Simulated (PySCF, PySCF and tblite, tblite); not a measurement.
# C₇H₁₁F: conformers and averaged spectra, part 2 of 3

PySCF and tblite. Atoms count from 0. Earlier steps stand in the parts before.

## Step 9: Couplings, conformer 1: B3LYP/pcJ-1+pcSseg-1

The job: settings as JSON, then the geometry in Å.

```
{"job": {"xc": "B3LYP", "basis": {"default": "pcSseg-1", "H": "pcJ-1", "F": "pcJ-1"}, "nuclei": ["H", "F", "P", "Si", "B"], "kind": "j"}, "charge": 0, "multiplicity": 1}
C      2.198317     1.074874     0.204608
C      1.057362     0.521121    -0.216073
C      0.913636    -0.946326    -0.512397
C     -0.234125    -1.555386     0.296114
C     -1.529901    -0.778819     0.091732
C     -1.342785     0.688510     0.420987
F     -2.512179     1.373312     0.164742
C     -0.213453     1.306546    -0.389301
H      3.106370     0.478298     0.331713
H      2.263802     2.143896     0.427415
H      0.692747    -1.071821    -1.588879
H      1.857772    -1.475342    -0.314569
H     -0.377981    -2.611801     0.020596
H      0.036208    -1.544199     1.366212
H     -2.344483    -1.191174     0.707538
H     -1.855866    -0.850927    -0.961156
H     -1.122060     0.802741     1.498696
H     -0.078476     2.360547    -0.105558
H     -0.524712     1.285201    -1.449882
```

The program printed:

```text
coarse grid: 15512 points
cycle   1  E = -373.0406668661  dE =  8.353e-01  |g| = 6.125e-01  |ddm| = 3.417e+00
cycle   2  E = -373.0036947413  dE =  3.697e-02  |g| = 8.017e-01  |ddm| = 1.196e+00
cycle   3  E = -373.1188037452  dE = -1.151e-01  |g| = 8.112e-02  |ddm| = 6.875e-01
cycle   4  E = -373.1196513265  dE = -8.476e-04  |g| = 4.200e-02  |ddm| = 8.856e-02
cycle   5  E = -373.1200042952  dE = -3.530e-04  |g| = 9.386e-03  |ddm| = 4.694e-02
cycle   6  E = -373.1200179726  dE = -1.368e-05  |g| = 5.281e-03  |ddm| = 1.250e-02
cycle   7  E = -373.1200248760  dE = -6.903e-06  |g| = 6.448e-04  |ddm| = 4.242e-03
final grid: 149152 points
cycle   8  E = -373.1901492676  dE = -8.859e-05  |g| = 7.373e-03  |ddm| = 3.685e-02
cycle   9  E = -373.1901381505  dE =  1.112e-05  |g| = 1.075e-02  |ddm| = 1.477e-02
cycle  10  E = -373.1901608386  dE = -2.269e-05  |g| = 1.118e-03  |ddm| = 9.293e-03
cycle  11  E = -373.1901610349  dE = -1.963e-07  |g| = 4.230e-04  |ddm| = 1.214e-03
cycle  12  E = -373.1901610697  dE = -3.485e-08  |g| = 1.702e-04  |ddm| = 3.897e-04
cycle  13  E = -373.1901610766  dE = -6.896e-09  |g| = 3.900e-05  |ddm| = 1.654e-04
cycle  14  E = -373.1901610770  dE = -3.288e-10  |g| = 4.823e-06  |ddm| = 4.290e-05
converged SCF energy = -373.1901610770

Indirect spin-spin couplings (Hz)
  i      j    bonds     total        FC       PSO       DSO        SD
  6 F    8 H    5      2.738     2.664     1.096    -1.049     0.028
  6 F    9 H    5      0.586     0.623     0.759    -0.574    -0.223
  6 F   11 H    5      3.821     4.156     0.980    -1.308    -0.008
  6 F   12 H    4      4.079     4.208     0.981    -1.245     0.136
  6 F   13 H    4     -1.858    -1.562     0.600    -1.020     0.124
  6 F   14 H    3      5.754     5.001     1.204    -0.036    -0.415
  6 F   15 H    3      9.264     8.739     0.819     0.161    -0.455
  6 F   16 H    2     57.258    52.826     8.600    -0.820    -3.349
  6 F   17 H    3      4.764     3.917     1.257    -0.010    -0.399
  6 F   18 H    3      9.636     9.151     0.781     0.219    -0.515
  8 H    9 H    2      2.297     2.394     3.178    -3.274         -
  8 H   10 H    4     -2.765    -2.559     0.707    -0.913         -
  8 H   11 H    4     -0.288    -0.486    -1.515     1.712         -
  8 H   12 H    5     -0.259    -0.126     0.690    -0.823         -
  8 H   14 H    6     -0.284    -0.111     0.878    -1.051         -
  8 H   15 H    6     -0.185    -0.008     0.861    -1.038         -
  8 H   18 H    4     -2.601    -2.319     1.252    -1.534         -
  9 H   10 H    4     -2.439    -2.150     1.278    -1.567         -
  9 H   14 H    6     -0.282    -0.105     0.892    -1.069         -
  9 H   15 H    6     -0.198    -0.019     0.871    -1.051         -
  9 H   17 H    4     -0.273    -0.484    -1.577     1.788         -
  9 H   18 H    4     -2.868    -2.670     0.686    -0.884         -
 10 H   11 H    2    -14.805   -14.813     1.806    -1.798         -
 10 H   12 H    3      5.295     5.320     0.048    -0.073         -
 10 H   13 H    3     14.794    15.149     2.209    -2.564         -
 10 H   14 H    4     -0.584    -0.384     1.204    -1.404         -
 10 H   15 H    4     -0.154    -0.365    -1.301     1.511         -
 10 H   17 H    4     -0.473    -0.266     1.210    -1.417         -
 10 H   18 H    4     -1.676    -1.874    -1.284     1.481         -
 11 H   12 H    3      2.701     2.786     0.240    -0.325         -
 11 H   13 H    3      4.536     4.561     0.012    -0.037         -
 11 H   14 H    4      1.176     1.375     1.419    -1.618         -
 11 H   15 H    4     -0.508    -0.307     1.199    -1.399         -
 11 H   17 H    4      1.586     1.840     1.440    -1.694         -
 11 H   18 H    4     -0.339    -0.130     1.207    -1.416         -
 12 H   13 H    2    -14.960   -14.942     1.843    -1.861         -
 12 H   14 H    3      3.563     3.646     0.194    -0.277         -
 12 H   15 H    3      4.614     4.662     0.067    -0.114         -
 12 H   16 H    4     -0.760    -0.563     1.164    -1.362         -
 13 H   14 H    3      3.934     3.973     0.046    -0.084         -
 13 H   15 H    3     15.080    15.444     2.174    -2.538         -
 13 H   18 H    5     -0.221     0.009     1.204    -1.433         -
 14 H   15 H    2    -14.109   -14.141     1.664    -1.631         -
 14 H   16 H    3      5.141     5.157    -0.111     0.095         -
 14 H   17 H    4      1.942     2.190     1.533    -1.781         -
 14 H   18 H    4     -0.615    -0.401     1.267    -1.481         -
 15 H   16 H    3     11.606    12.024     2.171    -2.589         -
 15 H   17 H    4     -0.589    -0.375     1.262    -1.476         -
 16 H   17 H    3      5.497     5.488    -0.190     0.199         -
 16 H   18 H    3     11.734    12.127     2.163    -2.556         -
 17 H   18 H    2    -13.596   -13.652     1.622    -1.566         -
```

Wall time 78 s (1 thread of Intel Xeon at 2.70GHz, shared host); peak memory 1.2 GiB.

In short: HOMO -7.03 eV, LUMO -0.06 eV; dipole 1.79 D.

## Step 10: Couplings, conformer 2: B3LYP/pcJ-1+pcSseg-1

The job: settings as JSON, then the geometry in Å.

```
{"job": {"xc": "B3LYP", "basis": {"default": "pcSseg-1", "H": "pcJ-1", "F": "pcJ-1"}, "nuclei": ["H", "F", "P", "Si", "B"], "kind": "j"}, "charge": 0, "multiplicity": 1}
C      2.406186     0.465184     0.152022
C      1.096677     0.302890     0.359367
C      0.496405    -0.977107     0.873032
C     -0.620012    -1.470786    -0.049844
C     -1.670624    -0.389102    -0.271153
C     -1.044132     0.884316    -0.810106
F     -0.538244     0.624159    -2.072765
C      0.090672     1.384748     0.073368
H      3.119059    -0.336282     0.365582
H      2.808575     1.403887    -0.238972
H      1.274863    -1.745111     0.993814
H      0.068859    -0.791820     1.877120
H     -0.186657    -1.747227    -1.024279
H     -1.086892    -2.377757     0.364838
H     -2.181262    -0.149636     0.677794
H     -2.445958    -0.730262    -0.974844
H     -1.808238     1.673107    -0.924522
H     -0.356822     1.731092     1.023042
H      0.567740     2.254959    -0.400953
```

The program printed:

```text
coarse grid: 15512 points
cycle   1  E = -373.0349097261  dE =  8.331e-01  |g| = 6.318e-01  |ddm| = 3.427e+00
cycle   2  E = -372.9803336664  dE =  5.458e-02  |g| = 8.702e-01  |ddm| = 1.278e+00
cycle   3  E = -373.1189823990  dE = -1.386e-01  |g| = 8.985e-02  |ddm| = 7.730e-01
cycle   4  E = -373.1201155145  dE = -1.133e-03  |g| = 4.130e-02  |ddm| = 9.213e-02
cycle   5  E = -373.1204484034  dE = -3.329e-04  |g| = 7.640e-03  |ddm| = 4.115e-02
cycle   6  E = -373.1204573456  dE = -8.942e-06  |g| = 3.794e-03  |ddm| = 1.073e-02
cycle   7  E = -373.1204608444  dE = -3.499e-06  |g| = 6.298e-04  |ddm| = 3.271e-03
final grid: 149152 points
cycle   8  E = -373.1893895518  dE = -8.340e-05  |g| = 7.995e-03  |ddm| = 3.287e-02
cycle   9  E = -373.1893762488  dE =  1.330e-05  |g| = 1.168e-02  |ddm| = 1.557e-02
cycle  10  E = -373.1894031522  dE = -2.690e-05  |g| = 1.174e-03  |ddm| = 9.567e-03
cycle  11  E = -373.1894033987  dE = -2.464e-07  |g| = 4.241e-04  |ddm| = 1.231e-03
cycle  12  E = -373.1894034360  dE = -3.730e-08  |g| = 1.707e-04  |ddm| = 3.935e-04
cycle  13  E = -373.1894034427  dE = -6.718e-09  |g| = 3.281e-05  |ddm| = 1.611e-04
cycle  14  E = -373.1894034429  dE = -2.170e-10  |g| = 4.444e-06  |ddm| = 3.653e-05
converged SCF energy = -373.1894034429

Indirect spin-spin couplings (Hz)
  i      j    bonds     total        FC       PSO       DSO        SD
  6 F    8 H    5      0.163     0.291     0.444    -0.630     0.058
  6 F   10 H    5     -0.156    -0.128     0.907    -0.842    -0.092
  6 F   11 H    5      1.112     0.887     1.543    -1.198    -0.120
  6 F   12 H    4      0.802     0.965    -1.350     1.317    -0.130
  6 F   13 H    4      0.637     0.965     1.013    -1.182    -0.158
  6 F   14 H    3     38.631    40.241     0.475    -1.892    -0.193
  6 F   15 H    3      8.625     7.368     1.569     0.138    -0.451
  6 F   16 H    2     55.706    51.598     8.400    -0.793    -3.499
  6 F   17 H    3     42.046    43.730     0.387    -1.856    -0.215
  6 F   18 H    3     10.333     9.103     1.474     0.229    -0.473
  8 H    9 H    2      2.168     2.255     3.155    -3.242         -
  8 H   10 H    4     -0.300    -0.502    -1.539     1.741         -
  8 H   11 H    4     -2.867    -2.667     0.664    -0.863         -
  8 H   14 H    6     -0.184    -0.003     0.864    -1.045         -
  8 H   15 H    6     -0.317    -0.135     0.923    -1.104         -
  8 H   16 H    5      0.399     0.622     1.195    -1.418         -
  8 H   17 H    4     -3.110    -2.826     1.257    -1.541         -
  8 H   18 H    4     -0.208     0.119     1.170    -1.497         -
  9 H   11 H    4     -2.702    -2.415     1.266    -1.552         -
  9 H   13 H    5      0.225     0.435     1.139    -1.349         -
  9 H   14 H    6     -0.194    -0.010     0.878    -1.062         -
  9 H   15 H    6     -0.332    -0.143     0.963    -1.151         -
  9 H   17 H    4     -3.077    -2.885     0.634    -0.826         -
  9 H   18 H    4     -0.290    -0.510    -1.633     1.852         -
 10 H   11 H    2    -14.761   -14.776     1.781    -1.765         -
 10 H   12 H    3      4.313     4.331    -0.019     0.001         -
 10 H   13 H    3      3.024     3.103     0.196    -0.274         -
 10 H   14 H    4     -0.542    -0.337     1.210    -1.415         -
 10 H   15 H    4      1.496     1.699     1.428    -1.631         -
 10 H   16 H    5      0.315     0.580     1.474    -1.738         -
 10 H   17 H    4     -0.521    -0.307     1.232    -1.446         -
 10 H   18 H    4      1.827     2.082     1.440    -1.696         -
 11 H   12 H    3     15.013    15.358     2.166    -2.511         -
 11 H   13 H    3      4.990     5.015     0.057    -0.081         -
 11 H   15 H    4     -0.595    -0.396     1.206    -1.405         -
 11 H   17 H    4     -2.027    -2.195    -1.166     1.334         -
 11 H   18 H    4     -0.534    -0.325     1.238    -1.446         -
 12 H   13 H    2    -14.563   -14.553     1.794    -1.803         -
 12 H   14 H    3     14.968    15.340     2.169    -2.541         -
 12 H   15 H    3      4.136     4.163    -0.072     0.045         -
 12 H   16 H    4     -0.869    -0.596     1.409    -1.682         -
 12 H   17 H    5     -0.200     0.043     1.224    -1.467         -
 13 H   14 H    3      4.683     4.732     0.109    -0.158         -
 13 H   15 H    3      2.987     3.065     0.177    -0.254         -
 13 H   16 H    4      0.642     0.860     1.462    -1.681         -
 13 H   18 H    5      0.459     0.711     1.480    -1.732         -
 14 H   15 H    2    -15.523   -15.543     1.763    -1.744         -
 14 H   16 H    3      2.129     2.124    -0.146     0.150         -
 14 H   17 H    4      1.043     0.848    -1.258     1.453         -
 15 H   16 H    3      4.104     4.156     0.011    -0.064         -
 15 H   17 H    4      0.151     0.361     1.224    -1.434         -
 15 H   18 H    4      2.222     2.471     1.538    -1.787         -
 16 H   17 H    3      2.769     2.727    -0.225     0.267         -
 16 H   18 H    3      3.807     3.848     0.013    -0.054         -
 17 H   18 H    2    -15.767   -15.812     1.705    -1.660         -
```

It took 79 s on 1 thread of Intel Xeon at 2.70GHz, shared host; peak memory 1.2 GiB.

This run: HOMO -6.87 eV, LUMO 0.07 eV; dipole 1.88 D.

## Step 11: Averages: properties at WP04/pcSseg-1 in chloroform

The job: settings as JSON, then the geometry in Å.

```
{"job": {"study": "conf", "smiles": "C=C1CCC[C@H](F)C1", "search": {"seed": 4799, "n_embed": 90, "ff_keep": 14, "window": 3.0, "nmax": 8, "temps": [180, 230, 298.15, 330, 400], "t_ref": 298.15, "order": 0.0005, "geom": true}, "level": {"nmr": {"xc": "WP04", "basis": "pcSseg-1", "solvent": "chloroform"}, "sp": {"xc": "PBE0", "basis": "def2-SVPD", "solvent": "chloroform"}, "j": {"xc": "B3LYP", "basis": {"default": "pcSseg-1", "H": "pcJ-1", "F": "pcJ-1"}, "nuclei": ["H", "F", "P", "Si", "B"], "top": 4}}, "kind": "conf"}, "charge": 0, "multiplicity": 1}
C      2.198317     1.074874     0.204608
C      1.057362     0.521121    -0.216073
C      0.913636    -0.946326    -0.512397
C     -0.234125    -1.555386     0.296114
C     -1.529901    -0.778819     0.091732
C     -1.342785     0.688510     0.420987
F     -2.512179     1.373312     0.164742
C     -0.213453     1.306546    -0.389301
H      3.106370     0.478298     0.331713
H      2.263802     2.143896     0.427415
H      0.692747    -1.071821    -1.588879
H      1.857772    -1.475342    -0.314569
H     -0.377981    -2.611801     0.020596
H      0.036208    -1.544199     1.366212
H     -2.344483    -1.191174     0.707538
H     -1.855866    -0.850927    -0.961156
H     -1.122060     0.802741     1.498696
H     -0.078476     2.360547    -0.105558
H     -0.524712     1.285201    -1.449882
```

The program printed:

```text
conformer  sym    E(xTB)   E(DFT)   G(298.15 K)  weight  dipole/D
    1     C1      0.000    0.000    0.000   0.6732    2.217
    2     C1      0.988    0.411    0.428   0.3268    2.547

mean shielding (ppm) by class
class atoms           180 K      230 K   298.15 K      330 K      400 K
  0 C  0             56.227     56.233     56.238     56.239     56.242
  1 C  1             17.734      17.74     17.745     17.746     17.749
  2 C  2            135.314    135.283    135.258     135.25    135.237
  3 C  3            144.691    144.756     144.81    144.828    144.855
  4 C  4            137.522    137.586     137.64    137.657    137.684
  5 C  5              76.89     76.956      77.01     77.028     77.056
  6 F  6            377.162    377.604    377.972     378.09    378.276
  7 C  7             128.75    128.823    128.883    128.902    128.933
  8 H  8             26.655     26.654     26.653     26.653     26.652
  9 H  9             26.671     26.672     26.673     26.673     26.674
 10 H  10             29.61     29.598     29.589     29.586     29.581
 11 H  11            29.562     29.561     29.561      29.56      29.56
 12 H  12            29.904     29.904     29.904     29.904     29.904
 13 H  13            30.327     30.313     30.302     30.298     30.293
 14 H  14            29.738     29.762     29.783     29.789     29.799
 15 H  15            29.993     29.974     29.959     29.954     29.947
 16 H  16            27.229      27.21     27.194     27.189     27.181
 17 H  17            29.139     29.157     29.171     29.176     29.184
 18 H  18            29.328     29.315     29.304     29.301     29.295
```

The search (ETKDG and KDG, MMFF94s, GFN2-xTB) embedded 90 structures, kept 7 distinct ones after the force field and 7 after xTB; 2 were carried on (window 3.0 kcal/mol at the search's own energies). Energies: PBE0/def2-SVPD in chloroform with D3(BJ).

The conformers at 298 K:

| no. | group | mirror pair | ΔE xTB | ΔE DFT | ΔG | weight (%) | μ (D) | A, B, C (GHz) |
| --- | --- | --- | --- | --- | --- | --- | --- | --- |
| 1 | C1 | no | 0.00 | 0.00 | 0.00 | 67.3 | 2.22 | 3.11, 1.72, 1.21 |
| 2 | C1 | no | 0.99 | 0.41 | 0.43 | 32.7 | 2.55 | 2.81, 2.00, 1.48 |

Energies in kcal/mol. ΔG holds xTB vibrations and rotation, symmetry numbers and mirror pairs.

Weights (%) by temperature:

| no. | 180 K | 230 K | 298 K | 330 K | 400 K |
| --- | --- | --- | --- | --- | --- |
| 1 | 75.0 | 70.8 | 67.3 | 66.2 | 64.4 |
| 2 | 25.0 | 29.2 | 32.7 | 33.8 | 35.6 |

Other ways of weighting, at the same temperature:

| scheme | 1 | 2 | mean μ (D) |
| --- | --- | --- | --- |
| DFT free energy | 67 | 33 | 2.33 |
| DFT energy, symmetry counted | 67 | 33 | 2.33 |
| DFT energy alone | 67 | 33 | 2.33 |
| xTB energy, symmetry counted | 84 | 16 | 2.27 |
| xTB free energy | 85 | 15 | 2.27 |
| lowest conformer only | 100 | 0 | 2.22 |
| equal weights | 50 | 50 | 2.38 |

Shifts against references run at the same level (1H TMS 31.55, 13C TMS 173.1, 19F CFCl3 180.0 ppm of shielding), by class of atoms, at 298 K:

| atoms | environment | no. 1 | no. 2 | average |
| --- | --- | --- | --- | --- |
| C1 | fully substituted alkene carbon | 155.4 | 155.3 | 155.4 |
| C0 | terminal =CH2 carbon | 116.9 | 116.8 | 116.9 |
| C5 | sp3 CH bonded to F | 96.6 | 95.1 | 96.1 |
| C7 | allylic sp3 CH2 | 44.8 | 43.1 | 44.2 |
| C2 | allylic sp3 CH2 | 37.6 | 38.4 | 37.9 |
| C4 | sp3 CH2 in a ring | 36.0 | 34.4 | 35.5 |
| C3 | sp3 CH2 in a ring | 28.8 | 27.3 | 28.3 |
| H8 | hydrogen on a terminal =CH2 carbon | 4.89 | 4.91 | 4.89 |
| H9 | hydrogen on a terminal =CH2 carbon | 4.88 | 4.86 | 4.88 |
| H16 | hydrogen on an sp3 CH bonded to F | 4.20 | 4.66 | 4.35 |
| H17 | hydrogen on an allylic sp3 CH2 | 2.51 | 2.09 | 2.38 |
| H18 | hydrogen on an allylic sp3 CH2 | 2.14 | 2.45 | 2.24 |
| H11 | hydrogen on an allylic sp3 CH2 | 1.98 | 2.00 | 1.99 |
| H10 | hydrogen on an allylic sp3 CH2 | 1.87 | 2.15 | 1.96 |
| H14 | hydrogen on an sp3 CH2 in a ring | 1.95 | 1.37 | 1.76 |
| H12 | hydrogen on an sp3 CH2 in a ring | 1.65 | 1.64 | 1.64 |
| H15 | hydrogen on an sp3 CH2 in a ring | 1.45 | 1.88 | 1.59 |
| H13 | hydrogen on an sp3 CH2 in a ring | 1.14 | 1.46 | 1.25 |
| F6 | fluorine on an sp3 carbon | -194.6 | -205.1 | -198.0 |

Couplings (Hz, B3LYP/pcJ-1+pcSseg-1; one pair named for each class, the eight largest averages at most for each number of bonds), from conformers that hold 100 % of the weight:

| pair | bonds | no. 1 | no. 2 | average |
| --- | --- | --- | --- | --- |
| F6–H16 | 2 | 57.3 | 55.7 | 56.8 |
| H12–H13 | 2 | -15.0 | -14.6 | -14.8 |
| H10–H11 | 2 | -14.8 | -14.8 | -14.8 |
| H14–H15 | 2 | -14.1 | -15.5 | -14.6 |
| H17–H18 | 2 | -13.6 | -15.8 | -14.3 |
| H8–H9 | 2 | 2.3 | 2.2 | 2.2 |
| F6–H17 | 3 | 4.8 | 42.0 | 16.9 |
| F6–H14 | 3 | 5.8 | 38.6 | 16.5 |
| H13–H15 | 3 | 15.1 | 3.0 | 11.1 |
| H10–H13 | 3 | 14.8 | 3.0 | 10.9 |
| F6–H18 | 3 | 9.6 | 10.3 | 9.9 |
| H15–H16 | 3 | 11.6 | 4.1 | 9.2 |
| H16–H18 | 3 | 11.7 | 3.8 | 9.1 |
| F6–H15 | 3 | 9.3 | 8.6 | 9.1 |
| F6–H12 | 4 | 4.1 | 0.8 | 3.0 |
| H9–H18 | 4 | -2.9 | -0.3 | -2.0 |
| H8–H10 | 4 | -2.8 | -0.3 | -2.0 |
| H8–H18 | 4 | -2.6 | -0.2 | -1.8 |
| H14–H17 | 4 | 1.9 | 1.0 | 1.6 |
| H9–H10 | 4 | -2.4 | 0.0 | -1.6 |
| H9–H17 | 4 | -0.3 | -3.1 | -1.2 |
| H8–H11 | 4 | -0.3 | -2.9 | -1.1 |

Effective distances for nuclear Overhauser effects, ⟨r⁻⁶⟩^(−1/6) as a mean over all pairs of two classes, so longer than the nearest pair where a class holds remote atoms (Å): H10···H11 1.77; H12···H13 1.77; H14···H15 1.77; H17···H18 1.78; H8···H9 1.87; H16···H17 2.45; H14···H16 2.46; H10···H12 2.48.

(Continued in part 3 of 3.)
